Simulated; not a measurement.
# BaCa (Fm-3m): further runs

One crystal, BaCa, is run at these levels: PBE; tasks: single point.

Program: an electronic-structure code. These are calculated values, not measurements. Logs are shortened: lines on timing, memory, paths and dates and some standing lists are left out, and cuts for length are marked.

## (1) The structure

Symmetry: Fm-3m, No. 225, cubic system. The conventional cell has a = 6.533 Å, b = 6.533 Å, c = 6.533 Å, α = 90.00°, β = 90.00°, γ = 90.00°. Ba (site symmetry m-3m) is surrounded by 6 Ca at 3.27 Å. Ca (site symmetry m-3m) has 6 Ba at 3.27 Å as nearest neighbours.

The cell was built by a generator and needn't be a form met in nature.

## (2) Single point, PBE, 32.76 Å³/atom (volume scaled by 0.94)

Input file input.yaml:

```yaml
crystal:
  lattice:
    - [0.0, 3.1996854665, 3.1996854665]
    - [3.1996854665, 0.0, 3.1996854665]
    - [3.1996854665, 3.1996854665, 0.0]
  atoms:
    - { symbol: Ba, position: [0.5, 0.5, 0.5] }
    - { symbol: Ca, position: [0.0, 0.0, 0.0] }
kpoints:
  mp_grid: { grid: [7, 7, 7] }
scf:
  occupations: { method: fermi_dirac, width: 0.05 }
hamiltonian:
  xc: pbe
  pseudopotentials: { kind: all_electron, lapw: { basis_error: 0.0005 } }
output:
  forces: true
  stress: true
  eigenvalues: true
```

Potentials or basis: all-electron LAPW, scalar-relativistic.

Started as:

```
$ dft run input.yaml --threads 1 --pin off --max-ram 3072MiB --backend cpu --events-out ev --progress --plain --runs-dir out
```

What it wrote:

```text
Warning: RAYON_NUM_THREADS=1 ignored (pool sized by the plan → 1); use --threads N
LAPW: plane waves up to 6.437 Å⁻¹, error target 5.0e-4 eV per atom; small_component_spin mean_spin; Ca in spheres of 1.571 Å, 10 of its electrons in bands, Dirac shells []; Ba in spheres of 1.628 Å, 28 of its electrons in bands, Dirac shells [] (how accurate: hamiltonian.pseudopotentials.lapw.basis_error, Limitations)
Engine: dft, aarch64-unknown-linux-gnu
Pseudopotentials: kind: all_electron
Pseudopotential: Ba, LAPW, valence charge 28, lapw/all_electron/scalar/gaussian/Ba, Koelling and Harmon's equation, gaussian nucleus
Pseudopotential: Ca, LAPW, valence charge 10, lapw/all_electron/scalar/gaussian/Ca, Koelling and Harmon's equation, gaussian nucleus
Functional definition: PBE
  parameter kappa = 0.804
  parameter beta = 0.06672455060314922
  exchange = pbe_x(kappa = kappa, mu = beta*pi^2/3)
  correlation = pbe_c(beta = beta)
Crystal: 2 atoms, lattice volume = 65.517 Å³
Basis set: ecut = 157.88899346667168 eV, 283 PW (Γ), exchange–correlation at level 2
Bands: 23, of which v1, the nominal top of the filled ones, is band 19 counted from 1 (18 counted from 0)
Symmetry: 48 space group operations
Space group: Fm-3m (ITA 225), of the structure as read, at distance tolerance 4.0e-5 Å
k-points: 20 of 343
Non-local potential: Ba, projectors of the file, none
Non-local potential: Ca, projectors of the file, none
Initial density: superposition of atomic densities (chi_scale 0.1, normalization cell, long waves kept (reshape's long-wave potential 0.00 eV rms))
Initial wavefunctions: plane waves of lowest kinetic energy (no species holds an atomic orbital)
Functional: x = pbe(κ = 0.804, μ = 0.2195149727645171), c = pbe(β = 0.06672455060314922)
iter 1 solved again at ethr=9.93e-5 eV; its pass at ethr=1.00e-1 eV (dr2=3.77e-2 eV) is discarded
SCF iter   1: F=—  HF=-239884.906160 eV  |F-HF|=—  |Δ(HF+E_count)|=         —  Δρ=6.01e-3  dr2=3.77e-2  ethr=9.93e-5  ⟨swp⟩=3.3  Hψ=5768  notcnv=0
automatic band count: the SCF goes on with 27 bands, as 23 were too few: the levels above may hold too much charge
preconditioner: auto → Kerker (q_TF=auto, 2.492 Å⁻¹)  [metal: Δε(μ)=0.115 eV  Ē_g=11.059 eV  σ=0.050 eV  W_gap=0.44  n_scr=14 (ndim 8)  ℏωp=14.5 eV  f_vac=0.000  D(μ)=1.50/eV (n_scr^D=14)]
SCF iter   2: F=—  HF=-239884.891872 eV  |F-HF|=—  |Δ(HF+E_count)|=   1.43e-2  Δρ=4.83e-3  dr2=2.78e-2  ethr=9.93e-5  ⟨swp⟩=2.5  Hψ=1875  notcnv=0
preconditioner: auto → none  [insulator: Δε(μ)=0.132 eV  Ē_g=11.223 eV  σ=0.050 eV  W_gap=0.50  n_scr=14 (ndim 8)  ℏωp=14.5 eV  f_vac=0.000  D(μ)=1.42/eV (n_scr^D=14)  ε∞_Penn≈2.7]
iter 3 solved again at ethr=5.06e-6 eV; its pass at ethr=7.32e-5 eV (dr2=1.92e-3 eV) is discarded
SCF iter   3: F=—  HF=-239884.893866 eV  |F-HF|=—  |Δ(HF+E_count)|=   1.99e-3  Δρ=1.47e-3  dr2=1.91e-3  ethr=5.06e-6  ⟨swp⟩=2.0  Hψ=2868  notcnv=0
SCF iter   4: F=—  HF=-239884.894707 eV  |F-HF|=—  |Δ(HF+E_count)|=         —  Δρ=4.05e-4  dr2=1.90e-4  ethr=5.04e-6  ⟨swp⟩=2.6  Hψ=1736  notcnv=0
the basis was enlarged: its passes take 231.0 KiB over the memory plan, 1 of 1 planned eigensolver slots
SCF iter   5: F=—  HF=-239884.894727 eV  |F-HF|=—  |Δ(HF+E_count)|=   2.04e-5  Δρ=4.35e-5  dr2=1.01e-6  ethr=5.00e-7  ⟨swp⟩=2.1  Hψ=1722  notcnv=0
SCF iter   6: F=-239884.894730 eV  HF=-239884.894730 eV  |F-HF|=1.02e-7  |Δ(HF+E_count)|=   2.34e-6  Δρ=7.46e-6  dr2=2.55e-8  ethr=2.66e-9  ⟨swp⟩=3.0  Hψ=1834  notcnv=0
SCF 1 converged in 6 iterations: F = -239884.894730 eV  dr2 = 2.55e-8
SCF converged after 6 iterations
Free energy (F): -239884.894730 eV
Harris-Foulkes:  -239884.894730 eV  (|F-HF|=1.02e-7)
Internal energy: -239884.881271 eV  (E = F + TS)
E sigma→0 (E₀):  -239884.888000 eV
Entropy (-TS):   -0.013459 eV (-6.729 meV/atom)
Fermi energy:    11.641568 eV
--- Per-component energies (eV) ---
  E_band       = -2283.728419
  E_kinetic    = 254546.001367
  E_xc         = -6381.342657
  E_electrostatic = -488049.539981  (all electrons and nuclei)
  E_smearing   = -0.013459  (= −TS)
  E_closure    = 0.000000  (closes the sum)
  E_atoms      = -239882.960658  (free atoms, spherical and without spin; not in F)
  Σ components = -239884.894730   (vs F -239884.894730, Δ=0.00e0)
  Basis errors (estimates in eV, not in F): energy 2.4e-4 per atom: plane waves 2.1e-4 (1.2e-4 summed), levels above the bands 2.1e-41, relativity 5.3e-9, radial functions 2.1e-5, core shells 9.7e-8; eigenvalues (radial functions only) 9.9e-7; not estimated: angular momenta, meshes, grids; target (lapw.basis_error) 5.0e-4; muffin-tin radii Ca 1.571 Å, Ba 1.628 Å
--- Forces (eV/Å), atoms counted from 1 ---
  atom   1  Ba    -0.00000000    -0.00000000     0.00000000
  atom   2  Ca     0.00000000    -0.00000000     0.00000000
  max |Σ_I F_I| component: 1.18e-29 eV/Å
--- Stress (GPa, compression-positive) ---
       10.800370       0.000000       0.000000
        0.000000      10.800370       0.000000
        0.000000       0.000000      10.800370
  P = ⅓ Tr σ = 10.8004 GPa (108.004 kbar)
--- Band table (eV; the first three rows and the last of 20) ---
  k-point 0: bands = ["-226.3088", "-163.4309", "-163.4309", "-163.4309", "-72.2210", "-72.2210", "-72.2082", "-72.2082", "-72.2082", "-30.0675", "-16.5150", "-11.1506", "-11.1506", "-11.1506", "-1.6457", "-1.6457", "-1.6457", "8.3941", "11.4245", "11.4245", "11.4245", "11.7851", "11.7851", "15.8668", "17.7157", "17.7157", "17.7157"]
  k-point 1: bands = ["-226.3088", "-163.4309", "-163.4309", "-163.4309", "-72.2210", "-72.2210", "-72.2082", "-72.2082", "-72.2082", "-30.0669", "-16.5134", "-11.1504", "-11.1504", "-11.1461", "-1.7551", "-1.6751", "-1.6751", "8.7819", "11.3203", "11.6486", "11.6486", "12.0124", "12.0124", "16.3952", "16.7330", "17.0101", "17.0101"]
  k-point 2: bands = ["-226.3088", "-163.4309", "-163.4309", "-163.4309", "-72.2210", "-72.2210", "-72.2082", "-72.2082", "-72.2082", "-30.0655", "-16.5096", "-11.1499", "-11.1499", "-11.1359", "-1.9867", "-1.7399", "-1.7399", "9.6918", "11.3255", "12.2103", "12.2103", "12.7101", "12.7101", "15.4349", "15.8627", "15.8627", "17.2760"]
  k-point 19: bands = ["-226.3088", "-163.4309", "-163.4309", "-163.4309", "-72.2210", "-72.2210", "-72.2082", "-72.2082", "-72.2082", "-30.0634", "-16.4814", "-11.1905", "-11.1780", "-11.1419", "-1.9536", "-1.9280", "-1.8422", "10.8646", "11.4962", "11.5342", "13.0471", "13.5148", "14.4829", "14.7256", "15.4432", "15.5553", "16.6191"]
```

It took 5.2 s on 1 thread of Arm Neoverse V1, shared host; peak memory 0.27 GiB.

What came out:

* Free energy: -239884.8947 eV
* Pressure: 10.8 GPa
* Band gap on the k mesh: none (metal or under the smearing width)

## (3) Single point, PBE, 33.46 Å³/atom (volume scaled by 0.96)

Changes to input.yaml since step 2:

```diff
@@ -2,5 +2,5 @@
   lattice:
-    - [0.0, 3.1996854665, 3.1996854665]
-    - [3.1996854665, 0.0, 3.1996854665]
-    - [3.1996854665, 3.1996854665, 0.0]
+    - [0.0, 3.2222192052, 3.2222192052]
+    - [3.2222192052, 0.0, 3.2222192052]
+    - [3.2222192052, 3.2222192052, 0.0]
   atoms:
```

Potentials or basis: all-electron LAPW, scalar-relativistic.

Started as:

```
$ dft run input.yaml --threads 1 --pin off --max-ram 3072MiB --backend cpu --events-out ev --progress --plain --runs-dir out
```

Run time: 5.3 s. Hardware: 1 thread of Arm Neoverse V1, shared host; peak memory 0.27 GiB.

It converged, with:

```yaml
Free_energy: -239884.9855 eV
Pressure: 10.1 GPa
Band_gap_on_the_k_mesh: none (metal or under the smearing width)
```

## (4) Single point, PBE, 34.15 Å³/atom (volume scaled by 0.98)

Changes to input.yaml since step 3:

```diff
@@ -2,5 +2,5 @@
   lattice:
-    - [0.0, 3.2222192052, 3.2222192052]
-    - [3.2222192052, 0.0, 3.2222192052]
-    - [3.2222192052, 3.2222192052, 0.0]
+    - [0.0, 3.2444421089, 3.2444421089]
+    - [3.2444421089, 0.0, 3.2444421089]
+    - [3.2444421089, 3.2444421089, 0.0]
   atoms:
```

Started as:

```
$ dft run input.yaml --threads 1 --pin off --max-ram 3072MiB --backend cpu --events-out ev --progress --plain --runs-dir out
```

It took 5.3 s on 1 thread of Arm Neoverse V1, shared host; peak memory 0.27 GiB.

It converged, with:

| Quantity | Value |
| --- | --- |
| Free energy | -239885.0703 eV |
| Pressure | 9.4 GPa |
| Band gap on the k mesh | none (metal or under the smearing width) |

## (5) Single point, PBE, 34.85 Å³/atom

Changes to input.yaml since step 4:

```diff
@@ -2,5 +2,5 @@
   lattice:
-    - [0.0, 3.2444421089, 3.2444421089]
-    - [3.2444421089, 0.0, 3.2444421089]
-    - [3.2444421089, 3.2444421089, 0.0]
+    - [0.0, 3.26636468, 3.26636468]
+    - [3.26636468, 0.0, 3.26636468]
+    - [3.26636468, 3.26636468, 0.0]
   atoms:
```

Started as:

```
$ dft run input.yaml --threads 1 --pin off --max-ram 3072MiB --backend cpu --events-out ev --progress --plain --runs-dir out
```

Wall time 6.4 s (1 thread of Arm Neoverse V1, shared host); peak memory 0.27 GiB.

The run converged. Its results:

```
Free energy            : -239885.1494 eV
Pressure               : 8.8 GPa
Band gap on the k mesh : none (metal or under the smearing width)
```

## (6) Single point, PBE, 35.55 Å³/atom (volume scaled by 1.02)

Changes to input.yaml since step 5:

```diff
@@ -2,5 +2,5 @@
   lattice:
-    - [0.0, 3.26636468, 3.26636468]
-    - [3.26636468, 0.0, 3.26636468]
-    - [3.26636468, 3.26636468, 0.0]
+    - [0.0, 3.2879968646, 3.2879968646]
+    - [3.2879968646, 0.0, 3.2879968646]
+    - [3.2879968646, 3.2879968646, 0.0]
   atoms:
```

Potentials or basis: all-electron LAPW, scalar-relativistic.

Started as:

```
$ dft run input.yaml --threads 1 --pin off --max-ram 3072MiB --backend cpu --events-out ev --progress --plain --runs-dir out
```

Run time: 6.4 s. Hardware: 1 thread of Arm Neoverse V1, shared host; peak memory 0.27 GiB.

It converged, with:

| Quantity | Value |
| --- | --- |
| Free energy | -239885.2233 eV |
| Pressure | 8.2 GPa |
| Band gap on the k mesh | none (metal or under the smearing width) |

## (7) Single point, PBE, 36.24 Å³/atom (volume scaled by 1.04)

Changes to input.yaml since step 6:

```diff
@@ -2,5 +2,5 @@
   lattice:
-    - [0.0, 3.2879968646, 3.2879968646]
-    - [3.2879968646, 0.0, 3.2879968646]
-    - [3.2879968646, 3.2879968646, 0.0]
+    - [0.0, 3.3093480918, 3.3093480918]
+    - [3.3093480918, 0.0, 3.3093480918]
+    - [3.3093480918, 3.3093480918, 0.0]
   atoms:
```

Started as:

```
$ dft run input.yaml --threads 1 --pin off --max-ram 3072MiB --backend cpu --events-out ev --progress --plain --runs-dir out
```

It took 6.4 s on 1 thread of Arm Neoverse V1, shared host; peak memory 0.27 GiB.

It converged, with:

* Free energy: -239885.2922 eV
* Pressure: 7.7 GPa
* Band gap on the k mesh: none (metal or under the smearing width)

## (8) Single point, PBE, 36.94 Å³/atom (volume scaled by 1.06)

Changes to input.yaml since step 7:

```diff
@@ -2,5 +2,5 @@
   lattice:
-    - [0.0, 3.3093480918, 3.3093480918]
-    - [3.3093480918, 0.0, 3.3093480918]
-    - [3.3093480918, 3.3093480918, 0.0]
+    - [0.0, 3.3304273104, 3.3304273104]
+    - [3.3304273104, 0.0, 3.3304273104]
+    - [3.3304273104, 3.3304273104, 0.0]
   atoms:
```

Started as:

```
$ dft run input.yaml --threads 1 --pin off --max-ram 3072MiB --backend cpu --events-out ev --progress --plain --runs-dir out
```

Wall time 6.3 s (1 thread of Arm Neoverse V1, shared host); peak memory 0.28 GiB.

The run converged. Its results:

| Item | Value |
| --- | --- |
| Free energy | -239885.3568 eV |
| Pressure | 7.2 GPa |
| Band gap on the k mesh | none (metal or under the smearing width) |
